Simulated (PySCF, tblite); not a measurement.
**C₄H₁₄GeN₂: geometry, infrared bands and NMR shifts**

Wanted: the infrared bands and NMR shifts of C₄H₁₄GeN₂ (`CCN(C)[N](C)[GeH3]`), by calculation.

Computed with tblite 0.8.0 and PySCF 2.14.0, with density-fitted response routines of our own, on a single molecule in the gas phase. Atoms count from 0, in the outputs and in this text.

## 1. The starting structure

21 atoms, charge 0, multiplicity 1; geometry from: force field or distance geometry start.

Bonds of the start (Å): C0–C1 1.50, C1–N2 1.48, N2–C3 1.48, N2–N4 1.39, N4–C5 1.46, N4–Ge6 1.87, C0–H7 1.12, C0–H8 1.08, C0–H9 1.14, C1–H10 1.14, C1–H11 1.10, C3–H12 1.12, C3–H13 1.09, C3–H14 1.11, C5–H15 1.13, C5–H16 1.08, C5–H17 1.11, Ge6–H18 1.53, Ge6–H19 1.54, Ge6–H20 1.57.

## 2. Relaxing the molecule with GFN2-xTB

The job: settings as JSON, then the geometry in Å.

```
{"job": {"kind": "relax", "xc": "GFN2-xTB", "basis": "xTB"}, "charge": 0, "multiplicity": 1}
C     -1.568000    -1.815400    -0.068600
C     -1.607300    -0.364600     0.293600
N     -0.423400     0.359000    -0.215000
C     -0.861000     1.770800    -0.102000
N      0.717200     0.121100     0.550800
C      1.588000     1.284900     0.649100
Ge     1.852600    -1.139600    -0.247200
H     -1.472600    -1.856700    -1.188300
H     -0.799600    -2.382200     0.445900
H     -2.562000    -2.329500     0.133000
H     -1.660000    -0.250700     1.430600
H     -2.491400     0.180600    -0.053800
H     -1.911900     1.781600    -0.485900
H     -0.227600     2.421800    -0.710300
H     -0.924700     2.022700     0.977000
H      2.295700     1.061100     1.507600
H      1.095500     2.234900     0.822400
H      2.242300     1.259900    -0.246200
H      1.463200    -2.592000     0.033400
H      1.969900    -0.816500    -1.749800
H      3.275900    -0.934300     0.377900
```

Run with:

```bash
$ OMP_NUM_THREADS=1 python probes_run.py task.json out
```

This one command runs all jobs of the session in turn.

Output:

```text
step      E/eV     max force
  0    -636.62203    3.534
  1    -636.97692    0.943
  2    -637.06280    0.791
  3    -637.15042    0.600
  4    -637.19750    0.497
  5    -637.23264    0.408
  6    -637.25380    0.310
  7    -637.27481    0.396
  8    -637.29848    0.397
  9    -637.32271    0.413
 10    -637.33943    0.255
 11    -637.35032    0.197
 12    -637.36028    0.225
 13    -637.37201    0.299
 14    -637.38567    0.292
 15    -637.39929    0.272
 16    -637.41148    0.262
 17    -637.42298    0.263
 18    -637.43487    0.264
 19    -637.44683    0.274
 20    -637.45928    0.260
 21    -637.47338    0.332
 22    -637.48855    0.362
 23    -637.50252    0.265
 24    -637.51314    0.221
 25    -637.52159    0.212
 26    -637.53109    0.296
 27    -637.54199    0.263
 28    -637.55236    0.318
 29    -637.55939    0.358
 30    -637.56753    0.349
 31    -637.57912    0.251
 32    -637.59290    0.154
 33    -637.60124    0.154
 34    -637.60841    0.187
 35    -637.61530    0.189
 36    -637.62712    0.182
 37    -637.64055    0.262
 38    -637.65554    0.342
 39    -637.66728    0.354
 40    -637.67843    0.303
 41    -637.69199    0.263
 42    -637.71466    0.472
 43    -637.72965    0.444
 44    -637.75757    0.536
 45    -637.78028    0.323
 46    -637.78866    0.537
 47    -637.81066    0.312
 48    -637.82367    0.289
 49    -637.83760    0.185
 50    -637.84509    0.211
 51    -637.85454    0.156
 52    -637.85965    0.149
 53    -637.86324    0.141
 54    -637.86651    0.134
 55    -637.87043    0.128
 56    -637.87506    0.140
 57    -637.87958    0.127
 58    -637.88313    0.100
 59    -637.88595    0.115
 60    -637.88863    0.131
 61    -637.89163    0.143
 62    -637.89526    0.145
 63    -637.89841    0.117
 64    -637.90180    0.134
 65    -637.90605    0.137
 66    -637.91034    0.195
 67    -637.91395    0.173
 68    -637.91672    0.131
 69    -637.91887    0.111
 70    -637.92086    0.107
 71    -637.92308    0.139
 72    -637.92541    0.117
 73    -637.92768    0.115
 74    -637.92980    0.118
 75    -637.93179    0.131
 76    -637.93361    0.160
 77    -637.93596    0.134
 78    -637.93877    0.103
 79    -637.94112    0.087
 80    -637.94315    0.110
 81    -637.94621    0.122
 82    -637.94987    0.137
 83    -637.95451    0.142
 84    -637.95867    0.115
 85    -637.96138    0.142
 86    -637.96092    0.216
 87    -637.96491    0.107
 88    -637.96642    0.097
 89    -637.96916    0.085
 90    -637.97033    0.073
 91    -637.97238    0.128
 92    -637.97422    0.124
 93    -637.97641    0.086
 94    -637.97788    0.074
 95    -637.97905    0.060
 96    -637.97996    0.062
 97    -637.98112    0.080
 98    -637.98245    0.093
 99    -637.98367    0.083
100    -637.98465    0.078
101    -637.98555    0.065
102    -637.98653    0.066
103    -637.98736    0.063
104    -637.98798    0.060
105    -637.98842    0.047
106    -637.98905    0.049
107    -637.98966    0.060
108    -637.99053    0.059
109    -637.99121    0.058
110    -637.99186    0.060
111    -637.99260    0.053
112    -637.99353    0.060
113    -637.99439    0.055
114    -637.99500    0.044
115    -637.99549    0.040
116    -637.99603    0.050
117    -637.99671    0.056
118    -637.99747    0.060
119    -637.99826    0.061
120    -637.99909    0.066
121    -638.00002    0.070
122    -638.00112    0.066
123    -638.00247    0.089
124    -638.00404    0.113
125    -638.00564    0.126
126    -638.00704    0.099
127    -638.00816    0.114
128    -638.00940    0.076
129    -638.01121    0.068
130    -638.01297    0.092
131    -638.01496    0.101
132    -638.01651    0.083
133    -638.01768    0.062
134    -638.01851    0.076
135    -638.01933    0.066
136    -638.02050    0.062
137    -638.02177    0.054
138    -638.02239    0.062
139    -638.02322    0.067
140    -638.02412    0.071
141    -638.02533    0.074
142    -638.02661    0.078
143    -638.02784    0.095
144    -638.02890    0.073
145    -638.02977    0.105
146    -638.03057    0.065
147    -638.03138    0.061
148    -638.03215    0.052
149    -638.03279    0.056
150    -638.03335    0.078
151    -638.03381    0.070
152    -638.03433    0.040
153    -638.03467    0.039
154    -638.03498    0.033
155    -638.03528    0.031
156    -638.03563    0.037
157    -638.03604    0.040
158    -638.03656    0.047
159    -638.03722    0.047
160    -638.03792    0.057
161    -638.03844    0.031
162    -638.03875    0.043
163    -638.03895    0.031
164    -638.03914    0.024
165    -638.03930    0.023
166    -638.03939    0.017
167    -638.03946    0.021
168    -638.03954    0.020
169    -638.03962    0.018
170    -638.03969    0.017
171    -638.03975    0.017
172    -638.03981    0.021
173    -638.03988    0.021
174    -638.03999    0.025
175    -638.04015    0.030
176    -638.04036    0.030
177    -638.04064    0.034
178    -638.04101    0.037
179    -638.04150    0.049
180    -638.04208    0.049
181    -638.04272    0.055
182    -638.04336    0.077
183    -638.04395    0.073
184    -638.04446    0.070
185    -638.04493    0.067
186    -638.04535    0.050
187    -638.04579    0.043
188    -638.04623    0.057
189    -638.04697    0.068
190    -638.04777    0.065
191    -638.04864    0.073
192    -638.04986    0.107
193    -638.05021    0.168
194    -638.05268    0.068
195    -638.05426    0.054
196    -638.05618    0.101
197    -638.05752    0.096
198    -638.06061    0.106
199    -638.06244    0.137
200    -638.06264    0.114
201    -638.06432    0.062
202    -638.06487    0.087
203    -638.06574    0.043
204    -638.06649    0.045
205    -638.06685    0.044
206    -638.06727    0.034
207    -638.06747    0.036
208    -638.06766    0.031
209    -638.06789    0.024
210    -638.06805    0.021
211    -638.06820    0.022
212    -638.06833    0.020
213    -638.06846    0.022
214    -638.06855    0.022
215    -638.06864    0.019
216    -638.06872    0.017
217    -638.06881    0.021
218    -638.06889    0.018
219    -638.06896    0.017
220    -638.06903    0.018
221    -638.06912    0.022
222    -638.06924    0.019
223    -638.06937    0.021
224    -638.06951    0.027
225    -638.06966    0.032
226    -638.06982    0.034
227    -638.06999    0.031
228    -638.07014    0.023
229    -638.07027    0.019
230    -638.07035    0.020
231    -638.07040    0.017
232    -638.07043    0.009
```

Along the way: (not every step is listed)

```
step  energy from step 0 (eV)  largest force (eV/Å)
   0                   0.0000                3.5335
   1                  -0.3549                0.9425
   2                  -0.4408                0.7914
   3                  -0.5284                0.5997
   4                  -0.5755                0.4972
   5                  -0.6106                0.4085
   6                  -0.6318                0.3099
   7                  -0.6528                0.3957
   8                  -0.6765                0.3971
  29                  -0.9374                0.3575
  50                  -1.2231                0.2112
  71                  -1.3011                0.1391
  92                  -1.3522                0.1241
 113                  -1.3724                0.0549
 134                  -1.3965                0.0759
 155                  -1.4132                0.0309
 176                  -1.4183                0.0302
 197                  -1.4355                0.0963
 218                  -1.4469                0.0182
 227                  -1.4480                0.0305
 228                  -1.4481                0.0226
 229                  -1.4482                0.0191
 230                  -1.4483                0.0201
 231                  -1.4484                0.0170
 232                  -1.4484                0.0091
```

Close pairs (by a distance rule), those that changed most:

```
   bond  before (Å)  after (Å)  change (Å)
Ge6–H20       1.568      1.499      -0.069
 N4–Ge6       1.875      1.817      -0.058
  C0–H9       1.137      1.087      -0.050
 C5–H15       1.135      1.089      -0.046
Ge6–H18       1.530      1.487      -0.042
 C1–H10       1.144      1.103      -0.041
  C0–H7       1.125      1.087      -0.038
  N2–C3       1.482      1.450      -0.032
```

The final coordinates are the input of the step that follows.

## 3. Harmonic vibrations with GFN2-xTB

The job: settings as JSON, then the geometry in Å.

```
{"job": {"kind": "ir", "xc": "GFN2-xTB", "basis": "xTB"}, "charge": 0, "multiplicity": 1}
C     -1.494680    -1.683759     0.755106
C     -1.583066    -0.199925     0.433235
N     -0.459527     0.216201    -0.396623
C     -0.621747     1.568608    -0.894877
N      0.788897    -0.021013     0.222436
C      1.193799     0.856546     1.301692
Ge     1.954435    -0.800009    -0.933265
H     -1.451036    -2.255806    -0.167880
H     -0.597089    -1.892713     1.330788
H     -2.364028    -1.995371     1.328186
H     -1.647791     0.386056     1.365056
H     -2.489108    -0.003899    -0.146421
H     -1.471912     1.587496    -1.576171
H      0.275720     1.839770    -1.451414
H     -0.791779     2.310318    -0.101353
H      2.138314     0.476276     1.688949
H      0.457923     0.839528     2.109113
H      1.344383     1.896434     0.987977
H      1.165290    -1.863418    -1.610694
H      2.565204     0.102873    -1.982911
H      3.078877    -1.347250    -0.106698
```

Output:

```text
mode    cm-1     km/mol
  1      53.9      0.05
  2      86.5      1.20
  3      91.9      0.36
  4     147.4      1.55
  5     164.5      1.15
  6     191.1      0.15
  7     214.3      0.63
  8     259.4      1.03
  9     277.8      2.08
 10     293.8      2.62
 11     363.9     26.89
 12     408.8      2.20
 13     497.0     18.58
 14     534.3     93.11
 15     573.2    107.88
 16     594.9     15.84
 17     758.4    259.75
 18     812.6    207.55
 19     828.6     63.59
 20     839.7     15.96
 21     855.8    134.16
 22     953.9     15.73
 23    1052.5      1.90
 24    1059.0     14.47
 25    1080.6      8.06
 26    1086.2      3.18
 27    1114.3      4.42
 28    1135.4     17.93
 29    1179.1      0.37
 30    1183.5      1.47
 31    1215.4      2.85
 32    1264.3      1.79
 33    1340.1      8.94
 34    1399.8      7.11
 35    1404.0      0.38
 36    1408.3      2.39
 37    1471.9      1.41
 38    1480.8      2.85
 39    1482.4      5.93
 40    1489.8      3.58
 41    1492.7      2.53
 42    1497.5      2.59
 43    1506.9      4.37
 44    1877.3    343.79
 45    1997.9    392.64
 46    2102.8    393.47
 47    2830.3     74.61
 48    2871.0     72.36
 49    2893.0     88.87
 50    2960.2     33.09
 51    2962.4     68.54
 52    2998.5     43.74
 53    3001.5     19.63
 54    3003.8     49.46
 55    3040.2     39.99
 56    3043.6     34.07
 57    3047.7     24.72
```

The strongest bands and the atoms that carry them (share of the mass-weighted mode):

```
cm⁻¹  km/mol                         atoms
 534    93.1   H19 35 %, N4 20 %, H20 10 %
 573   107.9  H18 38 %, H20 31 %, H19 13 %
 758   259.8            H20 44 %, H18 44 %
 813   207.6  H18 37 %, H20 31 %, H19 25 %
 856   134.2  H19 48 %, H20 27 %, H18 21 %
1877   343.8                      H19 93 %
1998   392.6                      H20 85 %
2103   393.5                      H18 88 %
```

## 4. NMR shieldings: PBE0/pcSseg-1

The job, as its differences from that of step 3:

```diff
@@ -1,2 +1,2 @@
-{"job": {"kind": "ir", "xc": "GFN2-xTB", "basis": "xTB"}, "charge": 0, "multiplicity": 1}
+{"job": {"kind": "nmr", "xc": "PBE0", "basis": "pcSseg-1"}, "charge": 0, "multiplicity": 1}
 C     -1.494680    -1.683759     0.755106
```

With the program's defaults for keys left out, this is: GIAO PBE0/pcSseg-1 NMR shielding, non-relativistic, gas phase.

Output:

```text
coarse grid: 72984 points
cycle   1  E = -2346.3897881822  dE = -8.175e-02  |g| = 9.045e-01  |ddm| = 4.013e+00
cycle   2  E = -2346.3720243958  dE =  1.776e-02  |g| = 9.032e-01  |ddm| = 1.036e+00
cycle   3  E = -2346.4599223792  dE = -8.790e-02  |g| = 1.272e-01  |ddm| = 6.329e-01
cycle   4  E = -2346.4622393483  dE = -2.317e-03  |g| = 6.182e-02  |ddm| = 1.471e-01
cycle   5  E = -2346.4630054305  dE = -7.661e-04  |g| = 7.786e-03  |ddm| = 5.940e-02
cycle   6  E = -2346.4630180623  dE = -1.263e-05  |g| = 1.680e-03  |ddm| = 1.024e-02
cycle   7  E = -2346.4630186726  dE = -6.103e-07  |g| = 5.598e-04  |ddm| = 1.957e-03
final grid: 155064 points
cycle   8  E = -2346.4630161946  dE = -1.295e-07  |g| = 6.699e-04  |ddm| = 2.667e-03
cycle   9  E = -2346.4630161308  dE =  6.380e-08  |g| = 8.733e-04  |ddm| = 1.134e-03
cycle  10  E = -2346.4630162920  dE = -1.612e-07  |g| = 8.699e-05  |ddm| = 6.542e-04
cycle  11  E = -2346.4630162935  dE = -1.565e-09  |g| = 1.258e-05  |ddm| = 7.607e-05
cycle  12  E = -2346.4630162936  dE = -3.638e-11  |g| = 5.181e-06  |ddm| = 1.677e-05
converged SCF energy = -2346.4630162936

GIAO shielding tensors (ppm)
atom      isotropic    diamagn.    paramagn.     s11        s22        s33       span
  0 C      171.729     247.163     -75.434    156.534    171.587    187.066     30.532
  1 C      137.760     247.622    -109.862    106.394    134.599    172.286     65.892
  2 N      171.821     321.980    -150.158    123.454    164.526    227.483    104.029
  3 C      143.671     248.075    -104.404    115.848    130.951    184.215     68.366
  4 N      201.780     328.290    -126.510    137.448    175.946    291.946    154.498
  5 C      160.891     245.283     -84.392    140.259    155.420    186.994     46.735
  6 Ge    1455.585    2757.186   -1301.602   1306.252   1387.276   1673.226    366.974
  7 H       30.642      30.767      -0.125     26.319     29.079     36.529     10.210
  8 H       29.998      31.732      -1.734     25.304     31.115     33.576      8.272
  9 H       30.886      28.529       2.358     26.363     27.746     38.550     12.187
 10 H       29.001      32.440      -3.438     25.093     28.302     33.609      8.516
 11 H       29.533      31.881      -2.349     24.053     29.189     35.356     11.303
 12 H       29.162      30.970      -1.808     25.092     26.444     35.951     10.859
 13 H       29.045      31.985      -2.940     24.302     28.016     34.816     10.514
 14 H       29.109      31.360      -2.251     25.136     27.159     35.033      9.897
 15 H       29.610      30.485      -0.875     24.410     28.053     36.366     11.956
 16 H       28.952      31.173      -2.222     23.240     27.745     35.870     12.629
 17 H       29.137      30.623      -1.486     24.249     27.091     36.071     11.822
 18 H       27.447      30.719      -3.272     19.992     24.520     37.830     17.838
 19 H       26.899      29.740      -2.842     19.843     22.688     38.165     18.322
 20 H       27.412      30.036      -2.624     20.465     22.917     38.854     18.388
```

Wall time 81 s (1 thread of Arm Neoverse N1, shared host); peak memory 0.88 GiB.

The references, computed at this level on geometries of the same kind, shield at (ppm): ¹H TMS 31.72, ¹³C TMS 186.9, ¹⁵N NH3 267.7, ⁷³Ge GeMe4 1331. Their shielding less the atom's gives the shift. The references are single molecules in the gas phase, so shifts against H2O, NH3, PH3, H3PO4 or CFCl3 are not on the usual liquid scales and can be off by tens of ppm. Atoms listed in one row are averaged.

```
        atoms                              environment  σ (ppm)  δ (ppm)
           C1                      sp3 CH2 bonded to N    137.8     49.2
           C3                methyl carbon bonded to N    143.7     43.3
           C5                methyl carbon bonded to N    160.9     26.0
           C0                            methyl carbon    171.7     15.2
H18, H19, H20      hydrogen on a germanium bonded to N    27.25     4.46
H12, H13, H14  hydrogen on a methyl carbon bonded to N    29.11     2.61
H15, H16, H17  hydrogen on a methyl carbon bonded to N    29.23     2.48
     H10, H11       hydrogen on an sp3 CH2 bonded to N    29.27     2.45
   H7, H8, H9              hydrogen on a methyl carbon    30.51     1.21
           N2                nitrogen bonded to 2 C, N    171.8     95.9
           N4              nitrogen bonded to C, Ge, N    201.8     65.9
          Ge6               germanium bonded to N, 3 H     1456     -125
```

Charges from the same density, by scheme (e):

```
atoms  Mulliken    IAO  Hirshfeld  ESP fit
   C0     -0.25  -0.42      -0.13    -0.32
   C1     -0.06  -0.14      -0.03     0.08
   N2     -0.44  -0.17      -0.05    -0.20
   C3     -0.08  -0.31      -0.08    -0.51
   N4     -0.71  -0.40      -0.13     0.02
   C5     -0.05  -0.31      -0.08    -0.48
  Ge6      0.51   0.62       0.34     0.30
```

Mayer bond orders: C0–C1 1.06, C1–N2 0.94, N2–C3 0.96, N2–N4 0.96, N4–C5 0.94, N4–Ge6 0.81.

Orbitals, density, ELF and potential are computed afterwards from the orbital file.

Frontier orbitals at PBE0/pcSseg-1, with the share of their density that lies nearest to each atom:

```
orbital  energy (eV)                                           lies on
   HOMO        -6.28                                  N2 47 %; N4 18 %
   LUMO         0.96  H18, H19, H20 about 12 % each; Ge6 11 %; H15 9 %
```

ELF in a plane through or near 6 of the atoms.

Values, 10 rows by 14 columns:
```
0.00 0.00 0.00 0.00 0.00 0.00 0.00 0.00 0.00 0.00 0.00 0.00 0.00 0.00
0.00 0.00 0.00 0.00 0.00 0.00 0.01 0.05 0.00 0.00 0.00 0.00 0.00 0.00
0.00 0.00 0.00 0.00 0.00 0.02 0.85 1.00 0.60 0.01 0.00 0.00 0.00 0.00
0.00 0.00 0.00 0.00 0.01 0.01 0.30 0.81 0.03 0.05 0.04 0.00 0.00 0.00
0.00 0.00 0.00 0.00 0.01 0.15 0.18 0.54 0.51 0.75 0.27 0.01 0.00 0.00
0.00 0.00 0.02 0.05 0.15 0.76 0.75 0.39 0.46 0.77 0.18 0.10 0.01 0.00
0.00 0.00 0.11 0.87 0.69 0.29 0.70 0.12 0.82 0.26 0.98 1.00 0.54 0.00
0.00 0.00 0.54 1.00 1.00 0.35 0.02 0.02 0.82 0.51 0.28 0.52 0.02 0.00
0.00 0.00 0.01 0.69 0.76 0.08 0.00 0.00 0.01 0.01 0.00 0.00 0.00 0.00
0.00 0.00 0.00 0.00 0.00 0.00 0.00 0.00 0.00 0.00 0.00 0.00 0.00 0.00
```
The map spans 11.2 Å across and 10.1 Å up, centred on the molecule. Atoms in the plane (x, y in Å): C0 (2.0, -1.2), C1 (1.6, 0.2), N4 (-0.7, -0.3), H9 (3.0, -1.3), H14 (0.1, 2.4), H20 (-2.6, -2.2).

log10 of the density (e/Å³) in the same plane.

Values, 10 rows by 14 columns:
```
-4.0 -4.0 -4.0 -4.0 -4.0 -4.0 -4.0 -4.0 -4.0 -4.0 -4.0 -4.0 -4.0 -4.0
-4.0 -4.0 -4.0 -4.0 -4.0 -3.4 -2.7 -2.5 -3.0 -3.7 -4.0 -4.0 -4.0 -4.0
-4.0 -4.0 -4.0 -4.0 -3.0 -2.1 -1.0 -0.4 -1.5 -2.5 -3.3 -4.0 -4.0 -4.0
-4.0 -4.0 -4.0 -3.1 -2.2 -1.5 -0.8 -0.4 -1.3 -1.5 -2.0 -2.9 -4.0 -4.0
-4.0 -4.0 -3.2 -2.5 -1.7 -0.9 -0.6 -0.3 -0.2  0.0 -0.9 -2.3 -3.4 -4.0
-4.0 -3.4 -2.5 -1.8 -1.1  0.1  2.0 -0.2 -0.2  0.2 -0.7 -1.7 -2.7 -4.0
-4.0 -3.1 -2.1 -0.9 -0.4 -0.6 -0.6 -1.1 -0.2  0.6  0.2 -0.7 -2.0 -3.7
-4.0 -3.2 -2.1 -0.7 -0.3 -1.2 -1.9 -1.9 -0.9 -0.8 -1.2 -1.7 -2.7 -4.0
-4.0 -3.8 -2.9 -2.0 -1.8 -2.3 -2.8 -3.2 -2.6 -2.5 -2.8 -3.3 -4.0 -4.0
-4.0 -4.0 -4.0 -3.6 -3.4 -3.7 -4.0 -4.0 -4.0 -4.0 -4.0 -4.0 -4.0 -4.0
```
The map spans 11.2 Å across and 10.1 Å up, centred on the molecule. Atoms in the plane (x, y in Å): C0 (2.0, -1.2), C1 (1.6, 0.2), N4 (-0.7, -0.3), H9 (3.0, -1.3), H14 (0.1, 2.4), H20 (-2.6, -2.2).

On the surface of density 0.002 e/bohr³ the electrostatic potential runs from -1.12 V near N2 to 0.81 V near H19.

## 5. Results

| quantity | value |
| --- | --- |
| strongest single infrared mode (GFN2-xTB) | 2103 cm⁻¹, 393 km/mol |
| zero-point energy (GFN2-xTB) | 108.3 kcal/mol |
| ¹³C shifts against TMS (PBE0/pcSseg-1) | 49.2, 43.3, 26.0, 15.2 ppm |
| ¹H shifts against TMS (PBE0/pcSseg-1, means over atoms taken as alike) | 4.46, 2.61, 2.48, 2.45, 1.21 ppm |
| ¹⁵N shifts against NH3 (PBE0/pcSseg-1) | 95.9, 65.9 ppm |
| ⁷³Ge shifts against GeMe4 (PBE0/pcSseg-1) | -125 ppm |
| surface potential, least and greatest | -1.12 V and 0.81 V |

What this shows: Relaxing lowered the energy by 1.448 eV in 232 steps; the close pair that moved most is Ge6–H20, from 1.568 to 1.499 Å. No mode is imaginary among the 57: a minimum at this level. The strongest single mode, at 2103 cm⁻¹, moves mainly H18. Unscaled tight-binding wavenumbers are off by several per cent, some by more. Its intensities can rank the bands wrongly. At PBE0/pcSseg-1: The widest tensor belongs to Ge6: span 367 ppm, with a paramagnetic part of -1302 ppm. Spin-orbit coupling is left out, which matters for shieldings and couplings at and beside the heavy atoms.
